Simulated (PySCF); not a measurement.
# CHDyO2 (Dy(HCOO)2+): the cost of one run

Method: BP86, Dy lcecp-1-SVP with ECP55, O def2-SVP, C def2-SVP, H def2-SVP; scalar-relativistic core potentials, no spin–orbit coupling; program: PySCF 2.14.0.

3 further runs of the same task are left out: 2 for a known fault of the program, 1 that didn't finish.

## (1) The starting structure

5 atoms, charge 2, spin multiplicity 1.

Bond lengths: Dy1–O2 2.134 Å, Dy1–O3 2.134 Å, Dy1–C4 2.523 Å, O2–C4 1.301 Å, O3–C4 1.301 Å, C4–H5 1.117 Å. Angles: O2–Dy1–O3 62.1°, O2–Dy1–C4 31.0°, O3–Dy1–C4 31.0°, Dy1–O2–C4 91.2°, Dy1–O3–C4 91.2°, Dy1–C4–O2 57.7°, Dy1–C4–O3 57.7°, Dy1–C4–H5 180.0°, O2–C4–O3 115.5°, O2–C4–H5 122.3°, O3–C4–H5 122.3°.

Geometry (Å):

```xyz
5
charge 2, multiplicity 1
Dy    0.0000    0.0000   -0.2617
O     1.1004    0.0000    1.5669
O    -1.1004    0.0000    1.5669
C     0.0000    0.0000    2.2612
H     0.0000    0.0000    3.3782
```

Formal oxidation states: Dy +3. Ligands: HCOO is formate. Each metal's 9 4f electrons lie in its core potential, so multiplicities, spins and levels count the valence alone. An earlier session relaxed this geometry at BP86, Dy lcecp-1-SVP with ECP55, O def2-SVP, C def2-SVP, H def2-SVP (singlet, point group C2v).

Its energy there is -225.518880 Eh.

## (2) Atoms moved at random, σ = 0.06 Å

Input file run.py (the lines that set the calculation):

```python
mol = gto.M(atom='''
Dy    -0.04774    -0.01126    -0.22025
O      1.18953    -0.04997     1.61176
O     -1.02411     0.07314     1.46041
C     -0.02529    -0.01927     2.26180
H     -0.09239     0.00736     3.39786''',
    basis={'Dy': 'lcecp-1-SVP', 'O': 'def2-SVP', 'C': 'def2-SVP', 'H': 'def2-SVP'},
    ecp={'Dy': 'lcecp-1-SVP'},
    charge=2, spin=0)
mf = dft.RKS(mol, xc='B88,P86')
mf.grids.atom_grid = (50, 194)  # f atoms: unpruned, at least (60, 302)
mf = mf.density_fit()  # fitting sets: Dy AutoAux, O def2-universal-JKFIT, C def2-universal-JKFIT, H def2-universal-JKFIT
mf.conv_tol = 1e-08; mf.max_cycle = 55
mf.kernel(dm0)  # dm0: the density of the relaxed state
```

Launch:

```bash
OMP_NUM_THREADS=2 python run.py
```

**Question.** How long does this run take on 2 threads of Arm Neoverse V1, shared host?

About 3.7 s.
